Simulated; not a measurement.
# Si64C63 defect cell: relaxing the atoms

Aim: for Si64C63 defect cell, 2 runs in a chain (relaxing the atoms).

Computed with an electronic-structure code (DFT PBE, scalar-relativistic, plane waves, PAW, and further levels as typed in the inputs, unless a step's input says otherwise).

### Step 1. The structure to begin with

Symmetry: P3m1, No. 156, trigonal system. Conventional cell: a = 12.316 Å, b = 12.316 Å, c = 10.080 Å, α = 90.00°, β = 90.00°, γ = 120.00°. Si (site symmetry m) has 3 C at 1.88 to 1.89 Å as nearest neighbours. Around Si (site symmetry 3m) lie 3 C at 1.89 Å. Around C (site symmetry m) lie 4 Si at 1.89 Å. Around C (site symmetry 1) lie 4 Si at 1.88 to 1.90 Å. Si (site symmetry m) has 4 C at 1.88 to 1.89 Å as nearest neighbours. Si (site symmetry m) has 4 C at 1.89 to 1.90 Å as nearest neighbours. Around Si (site symmetry 1) lie 4 C at 1.89 to 1.90 Å. Only part of the 39 independent sites is listed.

The input asks for a charge of +2 e on the cell.

Structure file:

```
CELL_PARAMETERS angstrom
12.31600 0.00000 0.00000
-6.15800 10.66597 0.00000
0.00000 0.00000 10.08000
ATOMIC_POSITIONS crystal
Si 0.00000 0.00000 0.68790
Si 0.25000 0.00000 0.68790
Si 0.25000 0.25000 0.68790
Si 0.16667 0.08333 0.93780
C 0.00000 0.00000 0.50050
C 0.25000 0.00000 0.50050
C 0.25000 0.25000 0.50050
C 0.16667 0.33333 0.74980
C 0.16667 0.83333 0.74980
C 0.41667 0.08333 0.74980
C 0.41667 0.33333 0.74980
C 0.91667 0.08333 0.74980
C 0.91667 0.83333 0.74980
C 0.00000 0.00000 0.00050
C 0.25000 0.00000 0.00050
C 0.25000 0.25000 0.00050
Si 0.00000 0.25000 0.68790
Si 0.00000 0.75000 0.68790
Si 0.50000 0.25000 0.68790
Si 0.08333 0.16667 0.43780
Si 0.08333 0.91667 0.43780
Si 0.33333 0.16667 0.43780
Si 0.16667 0.33333 0.93780
Si 0.16667 0.83333 0.93780
Si 0.41667 0.08333 0.93780
Si 0.41667 0.33333 0.93780
Si 0.91667 0.08333 0.93780
Si 0.91667 0.83333 0.93780
C 0.00000 0.25000 0.50050
C 0.00000 0.75000 0.50050
C 0.50000 0.25000 0.50050
C 0.00000 0.25000 0.00050
C 0.00000 0.75000 0.00050
C 0.50000 0.25000 0.00050
Si 0.25000 0.50000 0.68790
Si 0.25000 0.75000 0.68790
Si 0.50000 0.00000 0.68790
Si 0.50000 0.50000 0.68790
Si 0.75000 0.00000 0.68790
Si 0.75000 0.75000 0.68790
Si 0.33333 0.41667 0.43780
Si 0.33333 0.91667 0.43780
Si 0.83333 0.91667 0.43780
Si 0.00000 0.00000 0.18790
Si 0.25000 0.00000 0.18790
Si 0.25000 0.25000 0.18790
C 0.25000 0.50000 0.50050
C 0.25000 0.75000 0.50050
C 0.50000 0.00000 0.50050
C 0.50000 0.50000 0.50050
C 0.75000 0.00000 0.50050
C 0.75000 0.75000 0.50050
C 0.41667 0.58333 0.74980
C 0.41667 0.83333 0.74980
C 0.66667 0.33333 0.74980
C 0.66667 0.83333 0.74980
C 0.91667 0.33333 0.74980
C 0.91667 0.58333 0.74980
C 0.25000 0.50000 0.00050
C 0.25000 0.75000 0.00050
C 0.50000 0.00000 0.00050
C 0.50000 0.50000 0.00050
C 0.75000 0.00000 0.00050
C 0.75000 0.75000 0.00050
C 0.08333 0.16667 0.24980
C 0.08333 0.91667 0.24980
C 0.33333 0.16667 0.24980
Si 0.08333 0.41667 0.43780
Si 0.08333 0.66667 0.43780
Si 0.58333 0.16667 0.43780
Si 0.58333 0.41667 0.43780
Si 0.83333 0.16667 0.43780
Si 0.83333 0.66667 0.43780
Si 0.41667 0.58333 0.93780
Si 0.41667 0.83333 0.93780
Si 0.66667 0.33333 0.93780
Si 0.66667 0.83333 0.93780
Si 0.91667 0.33333 0.93780
Si 0.91667 0.58333 0.93780
Si 0.00000 0.25000 0.18790
Si 0.00000 0.75000 0.18790
Si 0.50000 0.25000 0.18790
C 0.16667 0.58333 0.74980
C 0.66667 0.08333 0.74980
C 0.66667 0.58333 0.74980
C 0.33333 0.41667 0.24980
C 0.33333 0.91667 0.24980
C 0.83333 0.91667 0.24980
Si 0.00000 0.50000 0.68790
Si 0.75000 0.25000 0.68790
Si 0.75000 0.50000 0.68790
Si 0.16667 0.58333 0.93780
Si 0.66667 0.08333 0.93780
Si 0.66667 0.58333 0.93780
Si 0.25000 0.50000 0.18790
Si 0.25000 0.75000 0.18790
Si 0.50000 0.00000 0.18790
Si 0.50000 0.50000 0.18790
Si 0.75000 0.00000 0.18790
Si 0.75000 0.75000 0.18790
C 0.00000 0.50000 0.50050
C 0.75000 0.25000 0.50050
C 0.75000 0.50000 0.50050
C 0.00000 0.50000 0.00050
C 0.75000 0.25000 0.00050
C 0.75000 0.50000 0.00050
C 0.08333 0.41667 0.24980
C 0.08333 0.66667 0.24980
C 0.58333 0.16667 0.24980
C 0.58333 0.41667 0.24980
C 0.83333 0.16667 0.24980
C 0.83333 0.66667 0.24980
Si 0.50000 0.75000 0.68790
Si 0.33333 0.66667 0.43780
Si 0.58333 0.66667 0.43780
Si 0.58333 0.91667 0.43780
C 0.50000 0.75000 0.50050
C 0.50000 0.75000 0.00050
Si 0.83333 0.41667 0.43780
Si 0.00000 0.50000 0.18790
Si 0.75000 0.25000 0.18790
Si 0.75000 0.50000 0.18790
C 0.33333 0.66667 0.24980
C 0.58333 0.66667 0.24980
C 0.58333 0.91667 0.24980
Si 0.50000 0.75000 0.18790
C 0.83333 0.41667 0.24980
```

### Step 2. Relaxing the atoms: Si64C63 defect cell, no spin, charge +2

input.yaml

```yaml
crystal:
  lattice:
    - [12.316, 0.0, 0.0]
    - [-6.158, 10.66596887, 0.0]
    - [0.0, 0.0, 10.08]
  atoms:
    - { symbol: Si, position: [0.0, 0.0, 0.6879] }
    - { symbol: Si, position: [0.25, 0.0, 0.6879] }
    - { symbol: Si, position: [0.25, 0.25, 0.6879] }
    - { symbol: Si, position: [0.16666667, 0.08333333, 0.9378] }
    - { symbol: C, position: [0.0, 0.0, 0.5005] }
    - { symbol: C, position: [0.25, 0.0, 0.5005] }
    - { symbol: C, position: [0.25, 0.25, 0.5005] }
    - { symbol: C, position: [0.16666667, 0.33333333, 0.7498] }
    - { symbol: C, position: [0.16666667, 0.83333333, 0.7498] }
    - { symbol: C, position: [0.41666667, 0.08333333, 0.7498] }
    - { symbol: C, position: [0.41666667, 0.33333333, 0.7498] }
    - { symbol: C, position: [0.91666667, 0.08333333, 0.7498] }
    - { symbol: C, position: [0.91666667, 0.83333333, 0.7498] }
    - { symbol: C, position: [0.0, 0.0, 0.0005] }
    - { symbol: C, position: [0.25, 0.0, 0.0005] }
    - { symbol: C, position: [0.25, 0.25, 0.0005] }
    - { symbol: Si, position: [0.0, 0.25, 0.6879] }
    - { symbol: Si, position: [0.0, 0.75, 0.6879] }
    - { symbol: Si, position: [0.5, 0.25, 0.6879] }
    - { symbol: Si, position: [0.08333333, 0.16666667, 0.4378] }
    - { symbol: Si, position: [0.08333333, 0.91666667, 0.4378] }
    - { symbol: Si, position: [0.33333333, 0.16666667, 0.4378] }
    - { symbol: Si, position: [0.16666667, 0.33333333, 0.9378] }
    - { symbol: Si, position: [0.16666667, 0.83333333, 0.9378] }
    - { symbol: Si, position: [0.41666667, 0.08333333, 0.9378] }
    - { symbol: Si, position: [0.41666667, 0.33333333, 0.9378] }
    - { symbol: Si, position: [0.91666667, 0.08333333, 0.9378] }
    - { symbol: Si, position: [0.91666667, 0.83333333, 0.9378] }
    - { symbol: C, position: [0.0, 0.25, 0.5005] }
    - { symbol: C, position: [0.0, 0.75, 0.5005] }
    - { symbol: C, position: [0.5, 0.25, 0.5005] }
    - { symbol: C, position: [0.0, 0.25, 0.0005] }
    - { symbol: C, position: [0.0, 0.75, 0.0005] }
    - { symbol: C, position: [0.5, 0.25, 0.0005] }
    - { symbol: Si, position: [0.25, 0.5, 0.6879] }
    - { symbol: Si, position: [0.25, 0.75, 0.6879] }
    - { symbol: Si, position: [0.5, 0.0, 0.6879] }
    - { symbol: Si, position: [0.5, 0.5, 0.6879] }
    - { symbol: Si, position: [0.75, 0.0, 0.6879] }
    - { symbol: Si, position: [0.75, 0.75, 0.6879] }
    - { symbol: Si, position: [0.33333333, 0.41666667, 0.4378] }
    - { symbol: Si, position: [0.33333333, 0.91666667, 0.4378] }
    - { symbol: Si, position: [0.83333333, 0.91666667, 0.4378] }
    - { symbol: Si, position: [0.0, 0.0, 0.1879] }
    - { symbol: Si, position: [0.25, 0.0, 0.1879] }
    - { symbol: Si, position: [0.25, 0.25, 0.1879] }
    - { symbol: C, position: [0.25, 0.5, 0.5005] }
    - { symbol: C, position: [0.25, 0.75, 0.5005] }
    - { symbol: C, position: [0.5, 0.0, 0.5005] }
    - { symbol: C, position: [0.5, 0.5, 0.5005] }
    - { symbol: C, position: [0.75, 0.0, 0.5005] }
    - { symbol: C, position: [0.75, 0.75, 0.5005] }
    - { symbol: C, position: [0.41666667, 0.58333333, 0.7498] }
    - { symbol: C, position: [0.41666667, 0.83333333, 0.7498] }
    - { symbol: C, position: [0.66666667, 0.33333333, 0.7498] }
    - { symbol: C, position: [0.66666667, 0.83333333, 0.7498] }
    - { symbol: C, position: [0.91666667, 0.33333333, 0.7498] }
    - { symbol: C, position: [0.91666667, 0.58333333, 0.7498] }
    - { symbol: C, position: [0.25, 0.5, 0.0005] }
    - { symbol: C, position: [0.25, 0.75, 0.0005] }
    - { symbol: C, position: [0.5, 0.0, 0.0005] }
    - { symbol: C, position: [0.5, 0.5, 0.0005] }
    - { symbol: C, position: [0.75, 0.0, 0.0005] }
    - { symbol: C, position: [0.75, 0.75, 0.0005] }
    - { symbol: C, position: [0.08333333, 0.16666667, 0.2498] }
    - { symbol: C, position: [0.08333333, 0.91666667, 0.2498] }
    - { symbol: C, position: [0.33333333, 0.16666667, 0.2498] }
    - { symbol: Si, position: [0.08333333, 0.41666667, 0.4378] }
    - { symbol: Si, position: [0.08333333, 0.66666667, 0.4378] }
    - { symbol: Si, position: [0.58333333, 0.16666667, 0.4378] }
    - { symbol: Si, position: [0.58333333, 0.41666667, 0.4378] }
    - { symbol: Si, position: [0.83333333, 0.16666667, 0.4378] }
    - { symbol: Si, position: [0.83333333, 0.66666667, 0.4378] }
    - { symbol: Si, position: [0.41666667, 0.58333333, 0.9378] }
    - { symbol: Si, position: [0.41666667, 0.83333333, 0.9378] }
    - { symbol: Si, position: [0.66666667, 0.33333333, 0.9378] }
    - { symbol: Si, position: [0.66666667, 0.83333333, 0.9378] }
    - { symbol: Si, position: [0.91666667, 0.33333333, 0.9378] }
    - { symbol: Si, position: [0.91666667, 0.58333333, 0.9378] }
    - { symbol: Si, position: [0.0, 0.25, 0.1879] }
    - { symbol: Si, position: [0.0, 0.75, 0.1879] }
    - { symbol: Si, position: [0.5, 0.25, 0.1879] }
    - { symbol: C, position: [0.16666667, 0.58333333, 0.7498] }
    - { symbol: C, position: [0.66666667, 0.08333333, 0.7498] }
    - { symbol: C, position: [0.66666667, 0.58333333, 0.7498] }
    - { symbol: C, position: [0.33333333, 0.41666667, 0.2498] }
    - { symbol: C, position: [0.33333333, 0.91666667, 0.2498] }
    - { symbol: C, position: [0.83333333, 0.91666667, 0.2498] }
    - { symbol: Si, position: [0.0, 0.5, 0.6879] }
    - { symbol: Si, position: [0.75, 0.25, 0.6879] }
    - { symbol: Si, position: [0.75, 0.5, 0.6879] }
    - { symbol: Si, position: [0.16666667, 0.58333333, 0.9378] }
    - { symbol: Si, position: [0.66666667, 0.08333333, 0.9378] }
    - { symbol: Si, position: [0.66666667, 0.58333333, 0.9378] }
    - { symbol: Si, position: [0.25, 0.5, 0.1879] }
    - { symbol: Si, position: [0.25, 0.75, 0.1879] }
    - { symbol: Si, position: [0.5, 0.0, 0.1879] }
    - { symbol: Si, position: [0.5, 0.5, 0.1879] }
    - { symbol: Si, position: [0.75, 0.0, 0.1879] }
    - { symbol: Si, position: [0.75, 0.75, 0.1879] }
    - { symbol: C, position: [0.0, 0.5, 0.5005] }
    - { symbol: C, position: [0.75, 0.25, 0.5005] }
    - { symbol: C, position: [0.75, 0.5, 0.5005] }
    - { symbol: C, position: [0.0, 0.5, 0.0005] }
    - { symbol: C, position: [0.75, 0.25, 0.0005] }
    - { symbol: C, position: [0.75, 0.5, 0.0005] }
    - { symbol: C, position: [0.08333333, 0.41666667, 0.2498] }
    - { symbol: C, position: [0.08333333, 0.66666667, 0.2498] }
    - { symbol: C, position: [0.58333333, 0.16666667, 0.2498] }
    - { symbol: C, position: [0.58333333, 0.41666667, 0.2498] }
    - { symbol: C, position: [0.83333333, 0.16666667, 0.2498] }
    - { symbol: C, position: [0.83333333, 0.66666667, 0.2498] }
    - { symbol: Si, position: [0.5, 0.75, 0.6879] }
    - { symbol: Si, position: [0.33333333, 0.66666667, 0.4378] }
    - { symbol: Si, position: [0.58333333, 0.66666667, 0.4378] }
    - { symbol: Si, position: [0.58333333, 0.91666667, 0.4378] }
    - { symbol: C, position: [0.5, 0.75, 0.5005] }
    - { symbol: C, position: [0.5, 0.75, 0.0005] }
    - { symbol: Si, position: [0.83333333, 0.41666667, 0.4378] }
    - { symbol: Si, position: [0.0, 0.5, 0.1879] }
    - { symbol: Si, position: [0.75, 0.25, 0.1879] }
    - { symbol: Si, position: [0.75, 0.5, 0.1879] }
    - { symbol: C, position: [0.33333333, 0.66666667, 0.2498] }
    - { symbol: C, position: [0.58333333, 0.66666667, 0.2498] }
    - { symbol: C, position: [0.58333333, 0.91666667, 0.2498] }
    - { symbol: Si, position: [0.5, 0.75, 0.1879] }
    - { symbol: C, position: [0.83333333, 0.41666667, 0.2498] }
total_charge: 2
scf:
  occupations: { method: fixed }
output:
  forces: true
  stress: false
  eigenvalues: true
kpoints:
  mp_grid: { grid: [1, 1, 1] }
hamiltonian:
  xc: pbe
relax:
  f_tol: 0.03
  max_steps: 60
```

Launch:

```
$ dft run input.yaml --threads 8 --pin off --max-ram 18432MiB --backend cpu --events-out ev --progress --plain --runs-dir out
```

Output:

```text
Warning: RAYON_NUM_THREADS=8 ignored (pool sized by the plan → 8); use --threads N
Engine: dft, x86_64-unknown-linux-gnu
Pseudopotentials: kind: paw
Pseudopotential: Si, paw, valence charge 4, recommended cutoff 420 eV (normal), Si.paw
Pseudopotential: C, paw, valence charge 4, recommended cutoff 420 eV (normal), C.paw
Functional definition: PBE
  parameter kappa = 0.804
  parameter beta = 0.06672455060314922
  exchange = pbe_x(kappa = kappa, mu = beta*pi^2/3)
  correlation = pbe_c(beta = beta)
Crystal: 127 atoms, lattice volume = 1324.130 Å³
Basis set: ecut = 420 eV, 25935 PW (Γ), exchange–correlation on 180×180×144 points (8 copies of the dense FFT grid, shifted against one another)
Bands: 380, of which v1, the nominal top of the filled ones, is band 253 counted from 1 (252 counted from 0)
Symmetry: 6 space group operations
Space group: P3m1 (ITA 156), of the structure as read, at distance tolerance 1.1e-4 Å
k-points: 1
Non-local potential: Si, projectors of the file, l = 0: 2, l = 1: 2, l = 2: 2
Non-local potential: C, projectors of the file, l = 0: 2, l = 1: 2, l = 2: 1
PAW form: soft (Blöchl's): semilocal exchange-correlation on the pseudo side does not see the compensation charge
PAW one-centre angular grid: Si, 110 points (default); XC on 64 Gauss nodes
PAW one-centre angular grid: C, 110 points (default); XC on 64 Gauss nodes
Initial density: superposition of atomic densities (neutral atoms scaled as one to the charged cell's electrons: chi_scale 0, normalization atom), corrected by the library's trained network
Initial wavefunctions: pseudopotential atomic-orbital guess
Functional: x = pbe(κ = 0.804, μ = 0.2195149727645171), c = pbe(β = 0.06672455060314922)
SCF iter   1: F=—  HF=-56540.663313 eV  |F-HF|=—  |Δ(HF+E_count)|=         —  Δρ=5.66e-3  dr2=2.67e0  ethr=1.77e-3  ⟨swp⟩=4.0  Hψ=1409  notcnv=0  defer=122
preconditioner: auto → Resta (q_TF=auto, 2.324 Å⁻¹)  ε∞=4.7  [insulator: Δε(μ)=1.732 eV  Ē_g=11.861 eV  n_scr=276 (ndim 8)  ℏωp=23.0 eV  f_vac=0.000  ε∞_Penn≈4.7]
SCF iter   2: F=—  HF=-56540.171881 eV  |F-HF|=—  |Δ(HF+E_count)|=   4.91e-1  Δρ=2.76e-3  dr2=3.05e-1  ethr=5.27e-4  ⟨swp⟩=3.0  Hψ=498  notcnv=0  defer=124
SCF iter   3: F=—  HF=-56540.100386 eV  |F-HF|=—  |Δ(HF+E_count)|=   7.15e-2  Δρ=1.15e-3  dr2=2.13e-2  ethr=6.02e-5  ⟨swp⟩=3.0  Hψ=454  notcnv=0  defer=124
SCF iter   4: F=—  HF=-56540.094723 eV  |F-HF|=—  |Δ(HF+E_count)|=   5.66e-3  Δρ=2.98e-4  dr2=1.53e-3  ethr=4.21e-6  ⟨swp⟩=2.0  Hψ=573  notcnv=0  defer=124
SCF iter   5: F=—  HF=-56540.094472 eV  |F-HF|=—  |Δ(HF+E_count)|=   2.51e-4  Δρ=7.68e-5  dr2=7.68e-5  ethr=3.02e-7  ⟨swp⟩=2.0  Hψ=494  notcnv=0  defer=125
SCF iter   6: F=-56540.094491 eV  HF=-56540.094495 eV  |F-HF|=4.39e-6  |Δ(HF+E_count)|=   2.37e-5  Δρ=2.19e-5  dr2=8.68e-6  ethr=4.45e-9  ⟨swp⟩=16.0  Hψ=2523  notcnv=0
SCF 1 converged in 6 iterations: F = -56540.094491 eV  dr2 = 8.68e-6
relax step   1: F+E_penalty+E_count = -56540.09449092 eV  Δ(F+E_penalty+E_count) = +0.000e0 eV  max|allowed force component| = 1.603e0 eV/Å  Δτ_max = 0.0000 Å  (6 SCF iters, dr2 threshold 2.25e-5 eV, accepted)
[... 10 lines left out ...]
relax step   2: F+E_penalty+E_count = -56540.57333492 eV  Δ(F+E_penalty+E_count) = -4.788e-1 eV  max|allowed force component| = 5.760e-1 eV/Å  Δτ_max = 0.1186 Å  (5 SCF iters, dr2 threshold 1.00e-4 eV, accepted)
[... 22 lines left out ...]
relax step   5: F+E_penalty+E_count = -56540.69653529 eV  Δ(F+E_penalty+E_count) = -2.105e-4 eV  max|allowed force component| = 2.125e-2 eV/Å  Δτ_max = 0.0033 Å  (4 SCF iters, accepted)
SCF converged after 4 iterations
Free energy (F): -56540.696535 eV
Harris-Foulkes:  -56540.696535 eV  (|F-HF|=2.55e-9)
Internal energy: -56540.696535 eV  (E = F + TS)
E sigma→0 (E₀):  -56540.696535 eV
Fermi energy:    9.462125 eV
--- Per-component energies (eV) ---
  E_band       = 1794.012018
  E_kinetic    = 8570.285292
  E_local      = -6851.154069  (includes V_loc(G=0)·N_el)
  E_nonlocal   = 3279.482895
  E_hartree    = 2143.191965
  E_xc         = -6679.079821
[... 218 lines left out ...]
    - { symbol: Si, position: [0.6671903142636886, 0.3335951571318442, 0.9382602156046388] }
    - { symbol: Si, position: [0.6665315204122401, 0.83326576020612, 0.9384250796109429] }
    - { symbol: Si, position: [0.9164048428681555, 0.3335951571318442, 0.9382602156046388] }
    - { symbol: Si, position: [0.9164048428681557, 0.5828096857363115, 0.9382602156046388] }
    - { symbol: Si, position: [-0.0004087343504155516, 0.25040873435041544, 0.1880478364336273] }
    - { symbol: Si, position: [-0.0004087343504155516, 0.7491825312991689, 0.1880478364336273] }
    - { symbol: Si, position: [0.500817468700831, 0.25040873435041544, 0.1880478364336273] }
    - { symbol: C, position: [0.16622835588181678, 0.5831141779409085, 0.7501148935950569] }
    - { symbol: C, position: [0.6668858220590916, 0.08377164411818325, 0.7501148935950569] }
    - { symbol: C, position: [0.6668858220590916, 0.5831141779409085, 0.7501148935950569] }
    - { symbol: C, position: [0.33294931551530443, 0.4158986310306089, 0.24909358633024828] }
    - { symbol: C, position: [0.3329493155153044, 0.9170506844846956, 0.24909358633024828] }
    - { symbol: C, position: [0.834101368969391, 0.9170506844846956, 0.24909358633024828] }
    - { symbol: Si, position: [-0.00044711897507646037, 0.4997764405124617, 0.6873837303789605] }
    - { symbol: Si, position: [0.7502235594875383, 0.2504471189750765, 0.6873837303789605] }
    - { symbol: Si, position: [0.750223559487538, 0.4997764405124617, 0.6873837303789605] }
    - { symbol: Si, position: [0.16639033486691665, 0.5831951674334583, 0.9387829696718342] }
    - { symbol: Si, position: [0.6668048325665417, 0.08360966513308332, 0.9387829696718342] }
    - { symbol: Si, position: [0.6668048325665417, 0.5831951674334583, 0.9387829696718342] }
    - { symbol: Si, position: [0.24962165513907544, 0.5001279739326068, 0.18789604658846804] }
    - { symbol: Si, position: [0.24962165513907544, 0.7494936812064684, 0.18789604658846804] }
    - { symbol: Si, position: [0.5005063187935314, 0.0003783448609245113, 0.18789604658846804] }
    - { symbol: Si, position: [0.5005063187935315, 0.5001279739326068, 0.18789604658846804] }
    - { symbol: Si, position: [0.7498720260673931, 0.0003783448609245113, 0.18789604658846804] }
    - { symbol: Si, position: [0.749872026067393, 0.7494936812064684, 0.18789604658846804] }
    - { symbol: C, position: [-3.807951029385914e-5, 0.499980960244853, 0.500603319397751] }
    - { symbol: C, position: [0.7500190397551469, 0.25003807951029383, 0.500603319397751] }
    - { symbol: C, position: [0.7500190397551469, 0.499980960244853, 0.500603319397751] }
    - { symbol: C, position: [-2.343867516432785e-5, 0.4999882806624178, 0.000624622671892713] }
    - { symbol: C, position: [0.7500117193375822, 0.2500234386751643, 0.000624622671892713] }
    - { symbol: C, position: [0.7500117193375822, 0.4999882806624178, 0.000624622671892713] }
    - { symbol: C, position: [0.08327426399166157, 0.41668801267976907, 0.24958151378366988] }
    - { symbol: C, position: [0.0832742639916616, 0.6665862513118925, 0.24958151378366988] }
    - { symbol: C, position: [0.5834137486881074, 0.16672573600833837, 0.24958151378366988] }
    - { symbol: C, position: [0.5834137486881075, 0.41668801267976907, 0.24958151378366988] }
    - { symbol: C, position: [0.8333119873202308, 0.16672573600833837, 0.24958151378366988] }
    - { symbol: C, position: [0.8333119873202308, 0.6665862513118925, 0.24958151378366988] }
    - { symbol: Si, position: [0.49999999999999994, 0.7499999999999999, 0.6875466948634945] }
    - { symbol: Si, position: [0.33364895662435334, 0.6668244783121767, 0.43753752014628106] }
    - { symbol: Si, position: [0.5831755216878233, 0.6668244783121767, 0.43753752014628106] }
    - { symbol: Si, position: [0.5831755216878233, 0.9163510433756467, 0.43753752014628106] }
    - { symbol: C, position: [0.49999999999999994, 0.7499999999999999, 0.500658852255275] }
    - { symbol: C, position: [0.49999999999999994, 0.7499999999999999, 0.00046948378490036663] }
    - { symbol: Si, position: [0.8333333333333333, 0.41666666666666663, 0.43776962200071373] }
    - { symbol: Si, position: [-0.00029498895657034674, 0.49985250552171473, 0.18780019878955725] }
    - { symbol: Si, position: [0.7501474944782851, 0.25029498895657026, 0.18780019878955725] }
    - { symbol: Si, position: [0.7501474944782851, 0.49985250552171473, 0.18780019878955725] }
    - { symbol: C, position: [0.33340163913002296, 0.6667008195650115, 0.2494969577653588] }
    - { symbol: C, position: [0.5832991804349884, 0.6667008195650115, 0.2494969577653588] }
    - { symbol: C, position: [0.5832991804349885, 0.9165983608699771, 0.2494969577653588] }
    - { symbol: Si, position: [0.49999999999999994, 0.7499999999999999, 0.18758497636692084] }
    - { symbol: C, position: [0.8333333333333333, 0.41666666666666663, 0.24962616626652484] }
```

Wall time 26 s (8 threads of Intel Xeon 6975P-C (Granite Rapids), shared host); peak memory 1.8 GiB.

The steps of the relaxation:

```csv
step,E - E(step 1) (eV/cell),largest force component (eV/Å)
1,0.0000,1.6029
2,-0.4788,0.5760
3,-0.5907,0.1740
4,-0.6018,0.0363
5,-0.6020,0.0213
```

Step 1 is the start.

[end of part 1 of 2]
